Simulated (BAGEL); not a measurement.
**C2H8BN (SMILES BN(C)C): a chain of runs**

Aim: a single-point energy (HF/6-31G*), then the energy (NEVPT2(2,2)/6-31G*), then a single-point energy (CASPT2(2,2)/6-31G*) of C2H8BN. 

The calculation is run with BAGEL 1.2.2.

**1. The system as given**

The species is C2H8BN (12 atoms), meant as a singlet with charge 0. SMILES: `BN(C)C`. The B1–H5 distance was set to 2.275 Å, away from the relaxed value. At this shape a bond of the SMILES string is far longer than usual.

Bond lengths: B1–N2 1.385 Å, N2–C3 1.445 Å, N2–C4 1.445 Å, B1–H6 1.198 Å, C3–H7 1.096 Å, C3–H8 1.088 Å, C3–H9 1.096 Å, C4–H10 1.096 Å, C4–H11 1.088 Å, C4–H12 1.096 Å. Some angles: B1–N2–C3 123.4°, B1–N2–C4 123.4°, C3–N2–C4 113.1°, N2–B1–H6 118.9°, N2–C3–H7 110.9°, N2–C3–H8 109.9°, N2–C3–H9 110.9°, N2–C4–H10 110.9°, N2–C4–H11 109.9°, N2–C4–H12 110.9°.

**2. The energy at HF/6-31G(d) (density fitting with svp-jkfit, spherical functions) (run 1)**

calc.json

```json
{ "bagel": [

{
  "title": "molecule",
  "basis": "6-31gs.json",
  "df_basis": "svp-jkfit",
  "angstrom": true,
  "geometry": [
    { "atom": "B", "xyz": [   -0.567459,    1.004051,    0.816919 ] },
    { "atom": "N", "xyz": [   -0.461559,   -0.376549,    0.802119 ] },
    { "atom": "C", "xyz": [   -1.031059,   -1.229849,    1.820119 ] },
    { "atom": "C", "xyz": [    0.229641,   -1.111149,   -0.232881 ] },
    { "atom": "H", "xyz": [    0.389000,    2.200100,   -0.866100 ] },
    { "atom": "H", "xyz": [   -1.159459,    1.530451,    1.715219 ] },
    { "atom": "H", "xyz": [   -1.754059,   -1.928949,    1.384019 ] },
    { "atom": "H", "xyz": [   -1.536559,   -0.624149,    2.570019 ] },
    { "atom": "H", "xyz": [   -0.252059,   -1.824049,    2.312019 ] },
    { "atom": "H", "xyz": [   -0.450659,   -1.805849,   -0.739281 ] },
    { "atom": "H", "xyz": [    0.636541,   -0.419549,   -0.968281 ] },
    { "atom": "H", "xyz": [    1.050941,   -1.701749,    0.189519 ] }
  ]
},
{ "title": "hf" },
{ "title": "print", "file": "orbitals.molden", "orbitals": true }

]}
```

The basis set 6-31G* is read from a file made from the Basis Set Exchange's data (not shown).

Started as:

```bash
$ BAGEL_NUM_THREADS=1 BAGEL calc.json > calc.out
```

The program printed:

```text
* using 1 threads per process

  ===============================================================
  ===============================================================

  *** Geometry ***

  { "atom" : "B", "xyz" : [     -1.072342,      1.897381,      1.543753 ] },
  { "atom" : "N", "xyz" : [     -0.872220,     -0.711574,      1.515785 ] },
  { "atom" : "C", "xyz" : [     -1.948419,     -2.324078,      3.439526 ] },
  { "atom" : "C", "xyz" : [      0.433959,     -2.099767,     -0.440081 ] },
  { "atom" : "H", "xyz" : [      0.735103,      4.157586,     -1.636692 ] },
  { "atom" : "H", "xyz" : [     -2.191060,      2.892133,      3.241294 ] },
  { "atom" : "H", "xyz" : [     -3.314691,     -3.645185,      2.615417 ] },
  { "atom" : "H", "xyz" : [     -2.903676,     -1.179471,      4.856632 ] },
  { "atom" : "H", "xyz" : [     -0.476322,     -3.446953,      4.369083 ] },
  { "atom" : "H", "xyz" : [     -0.851622,     -3.412560,     -1.397039 ] },
  { "atom" : "H", "xyz" : [      1.202888,     -0.792833,     -1.829786 ] },
  { "atom" : "H", "xyz" : [      1.985991,     -3.215840,      0.358139 ] },

  Number of auxiliary basis functions:      446

  Since a DF basis is specified, we compute 2- and 3-index integrals:
    o Being stored without compression. Storage requirement is 0.018 GB

  Number of basis functions:       72
  Number of electrons      :       32

    * METHOD: MOLECULE                             0.17

  *** RHF ***

  === Nuclear Repulsion ===
   119.7556413652

      * DIIS with orbital gradients will be used.

  === RHF iteration (6-31gs.json) ===
      0       -159.25596565          0.01888408           0.03
      1       -159.36318262          0.01062131           0.03
      2       -159.39749033          0.00240671           0.03
      3       -159.40001373          0.00031279           0.03
      4       -159.40007124          0.00008761           0.03
      5       -159.40007708          0.00002069           0.03
      6       -159.40007740          0.00000637           0.03
      7       -159.40007744          0.00000248           0.03
      8       -159.40007744          0.00000086           0.03
      9       -159.40007744          0.00000024           0.03
     10       -159.40007744          0.00000011           0.03
     11       -159.40007744          0.00000003           0.03
     12       -159.40007744          0.00000001           0.03
    * SCF iteration converged.

    * Permanent dipole moment:
           (    0.351290,     1.356889,    -0.722144) a.u.

    * METHOD: HF                                   0.52

    * METHOD: PRINT                                0.01

  ===============================================================
```

Wall time 0.95 s (1 thread of Arm Neoverse V2, shared host); peak memory 0.14 GiB.

**3. The energy at NEVPT2(2,2)/6-31G(d) (density fitting with svp-jkfit, spherical functions) (run 2)**

calc.json

```json
{ "bagel" : [

{
  "title" : "molecule",
  "basis" : "6-31gs.json",
  "df_basis" : "svp-jkfit",
  "angstrom" : "true",
  "geometry" : [
    { "atom" : "B", "xyz" : [      -0.567459,       1.004051,       0.816919 ] },
    { "atom" : "N", "xyz" : [      -0.461559,      -0.376549,       0.802119 ] },
    { "atom" : "C", "xyz" : [      -1.031059,      -1.229849,       1.820119 ] },
    { "atom" : "C", "xyz" : [       0.229641,      -1.111149,      -0.232881 ] },
    { "atom" : "H", "xyz" : [       0.389000,       2.200100,      -0.866100 ] },
    { "atom" : "H", "xyz" : [      -1.159459,       1.530451,       1.715219 ] },
    { "atom" : "H", "xyz" : [      -1.754059,      -1.928949,       1.384019 ] },
    { "atom" : "H", "xyz" : [      -1.536559,      -0.624149,       2.570019 ] },
    { "atom" : "H", "xyz" : [      -0.252059,      -1.824049,       2.312019 ] },
    { "atom" : "H", "xyz" : [      -0.450659,      -1.805849,      -0.739281 ] },
    { "atom" : "H", "xyz" : [       0.636541,      -0.419549,      -0.968281 ] },
    { "atom" : "H", "xyz" : [       1.050941,      -1.701749,       0.189519 ] }
  ]
},

{
  "title" : "hf"
},

{
  "title" : "casscf",
  "nstate" : 1,
  "nact" : 2,
  "nclosed" : 15,
  "active" : [16, 17],
  "maxiter" : 200,
  "natocc" : "true"
},

{
  "title" : "nevpt2",
  "nstate" : 1,
  "nact" : 2,
  "nclosed" : 15,
  "active" : [16, 17],
  "maxiter" : 200,
  "natocc" : "true",
  "ncore" : 4
},

{
  "title" : "print",
  "file" : "orbitals.molden",
  "orbitals" : "true"
}

]}
```

The basis set 6-31G* is read from a file made from the Basis Set Exchange's data (not shown).

Started as:

```bash
$ BAGEL_NUM_THREADS=1 BAGEL calc.json > calc.out
```

The program printed:

```text
* using 1 threads per process

  ===============================================================
  ===============================================================

  *** Geometry ***

  { "atom" : "B", "xyz" : [     -1.072342,      1.897381,      1.543753 ] },
  { "atom" : "N", "xyz" : [     -0.872220,     -0.711574,      1.515785 ] },
  { "atom" : "C", "xyz" : [     -1.948419,     -2.324078,      3.439526 ] },
[... 8 lines of this table left out ...]
  { "atom" : "H", "xyz" : [      1.985991,     -3.215840,      0.358139 ] },

  Number of auxiliary basis functions:      446

  Since a DF basis is specified, we compute 2- and 3-index integrals:
    o Being stored without compression. Storage requirement is 0.018 GB

  Number of basis functions:       72
  Number of electrons      :       32

    * METHOD: MOLECULE                             0.17

  *** RHF ***

  === Nuclear Repulsion ===
   119.7556413652

      * DIIS with orbital gradients will be used.

  === RHF iteration (6-31gs.json) ===
      0       -159.25596565          0.01888408           0.03
      1       -159.36318262          0.01062131           0.03
      2       -159.39749033          0.00240671           0.03
[... 9 lines of this table left out ...]
     12       -159.40007744          0.00000001           0.03
    * SCF iteration converged.

    * Permanent dipole moment:
           (    0.351290,     1.356889,    -0.722144) a.u.

    * METHOD: HF                                   0.52

  ---------------------------
      CASSCF calculation
  ---------------------------

    ==== Active orbitals : =====
         Orbital 16
         Orbital 17
    ============================

    * nstate   :      1
    * nclosed  :     15
    * nact     :      2
    * nvirt    :     55
  === CASSCF iteration (6-31gs.json) ===

    * Using the second-order algorithm

      0  0      -159.43078103     4.10e-03      0.01

      1  0      -159.44629057     9.21e-04      0.16
[... 17 lines of this table left out ...]
     10  0      -159.44692925     9.37e-09      0.14

    * Second-order optimization converged. *

     guess   0:   closed 1.                   open ..

  === FCI iteration ===

      0  0      -159.39523852     7.87e-02      0.00
      1  0      -159.44455187     1.50e-02      0.00
      2  0 *    -159.44692925     3.87e-16      0.00

     * ci vector, state   0, <S^2> = 0.0000
       2.     0.9494023760
       .2    -0.3140623002

    * METHOD: CASSCF                               1.71

    * freezing 4 orbitals

  === DF-NEVPT2 calculation ===

    * 3-index integral transformation done
    * assembly done

      NEVPT2 correlation energy:   -0.4819039172      0.12

          (+0)     -0.4556686048
          (+0)'    -0.0053136546
          (+1)     -0.0062572547
          (+1)'    -0.0000000000
          (+2)     -0.0001644281
          (-1)     -0.0134657793
          (-1)'     0.0000000000
          (-2)     -0.0010341956

      NEVPT2 total energy:       -159.9288331721

    * METHOD: NEVPT2                               0.19

    * METHOD: PRINT                                0.01

  ===============================================================
```

It took 2.8 s on 1 thread of Arm Neoverse V2, shared host; peak memory 0.14 GiB.

**4. The energy at CASPT2(2,2)/6-31G(d) (density fitting with svp-jkfit, spherical functions) (run 3)**

job.json

```json
{ "bagel": [

{
  "title": "molecule",
  "basis": "6-31gs.json",
  "df_basis": "svp-jkfit",
  "angstrom": true,
  "geometry": [
    { "atom": "B", "xyz": [      -0.567459,       1.004051,       0.816919 ] },
    { "atom": "N", "xyz": [      -0.461559,      -0.376549,       0.802119 ] },
    { "atom": "C", "xyz": [      -1.031059,      -1.229849,       1.820119 ] },
    { "atom": "C", "xyz": [       0.229641,      -1.111149,      -0.232881 ] },
    { "atom": "H", "xyz": [       0.389000,       2.200100,      -0.866100 ] },
    { "atom": "H", "xyz": [      -1.159459,       1.530451,       1.715219 ] },
    { "atom": "H", "xyz": [      -1.754059,      -1.928949,       1.384019 ] },
    { "atom": "H", "xyz": [      -1.536559,      -0.624149,       2.570019 ] },
    { "atom": "H", "xyz": [      -0.252059,      -1.824049,       2.312019 ] },
    { "atom": "H", "xyz": [      -0.450659,      -1.805849,      -0.739281 ] },
    { "atom": "H", "xyz": [       0.636541,      -0.419549,      -0.968281 ] },
    { "atom": "H", "xyz": [       1.050941,      -1.701749,       0.189519 ] }
  ]
},

{
  "title": "hf"
},

{
  "title": "casscf",
  "nstate": 1,
  "nact": 2,
  "nclosed": 15,
  "active": [16, 17],
  "maxiter": 200,
  "natocc": true
},

{
  "title": "print",
  "file": "orbitals.molden",
  "orbitals": true
},

{
  "title": "smith",
  "method": "caspt2",
  "ms": true,
  "xms": true,
  "sssr": true,
  "shift": 0.2,
  "shift_imag": true,
  "ncore": 4
}

]}
```

The basis set 6-31G* is read from a file made from the Basis Set Exchange's data (not shown).

Started as:

```bash
$ BAGEL_NUM_THREADS=1 BAGEL job.json > job.out
```

The program printed:

```text
* using 1 threads per process

  ===============================================================
  ===============================================================

  *** Geometry ***

  { "atom" : "B", "xyz" : [     -1.072342,      1.897381,      1.543753 ] },
  { "atom" : "N", "xyz" : [     -0.872220,     -0.711574,      1.515785 ] },
  { "atom" : "C", "xyz" : [     -1.948419,     -2.324078,      3.439526 ] },
[... 8 lines of this table left out ...]
  { "atom" : "H", "xyz" : [      1.985991,     -3.215840,      0.358139 ] },

  Number of auxiliary basis functions:      446

  Since a DF basis is specified, we compute 2- and 3-index integrals:
    o Being stored without compression. Storage requirement is 0.018 GB

  Number of basis functions:       72
  Number of electrons      :       32

    * METHOD: MOLECULE                             0.17

  *** RHF ***

  === Nuclear Repulsion ===
   119.7556413652

      * DIIS with orbital gradients will be used.

[... 6 lines left out ...]
    * SCF iteration converged.
[... 1 line left out ...]
    * Permanent dipole moment:
[... 27 lines left out ...]
    * Second-order optimization converged. *
[... 9 lines left out ...]
     * ci vector, state   0, <S^2> = 0.0000
[... 16 lines left out ...]
    * Zeroth order energy : state  0       -0.5210143914

    * CASPT2 iteration is performed using orthogonal basis

      -------------------------------------------  CASPT2 iteration  ---------------------------------------------------
       #      aibj      arbs      arbi      airj      risj      airs      arst      rist         Etot      error   time
      ------------------------------------------------------------------------------------------------------------------

       0  -0.45383  -0.00134  -0.01408  -0.00687  -0.00026  -0.00513  -0.00000  -0.00000   -0.4814984  0.0005623   0.08
       1  -0.45386  -0.00134  -0.01409  -0.00691  -0.00027  -0.00519   0.00000  -0.00000   -0.4816614  0.0000646   0.07
       2  -0.45387  -0.00134  -0.01410  -0.00691  -0.00027  -0.00519  -0.00000  -0.00000   -0.4816635  0.0000081   0.06
       3  -0.45387  -0.00134  -0.01410  -0.00691  -0.00027  -0.00519  -0.00000  -0.00000   -0.4816635  0.0000012   0.07
       4  -0.45387  -0.00134  -0.01410  -0.00691  -0.00027  -0.00519  -0.00000  -0.00000   -0.4816635  0.0000001   0.07

      ------------------------------------------------------------------------------------------------------------------

    * CASPT2 energy : state  0     -159.9310928206
        w/o shift correction       -159.9285927969
        reference weight              0.8610508636

    * METHOD: SMITH                                0.50

  ===============================================================
```

Wall time 3.6 s (1 thread of Arm Neoverse V2, shared host); peak memory 0.14 GiB.

**5. What came out**

| quantity | value |
| --- | --- |
| run 1, HF/6-31G*: total energy | -159.40008 Eh |
| run 1, HF/6-31G*: dipole moment | 4.01 D |
| run 1, HF/6-31G*: HOMO energy | -8.68 eV |
| run 1, HF/6-31G*: LUMO energy | 3.00 eV |
| run 1, HF/6-31G*: HOMO–LUMO gap | 11.68 eV |
| run 2, NEVPT2(2,2)/6-31G*: total energy | -159.92883 Eh |
| run 3, CASPT2(2,2)/6-31G*: total energy | -159.93109 Eh |
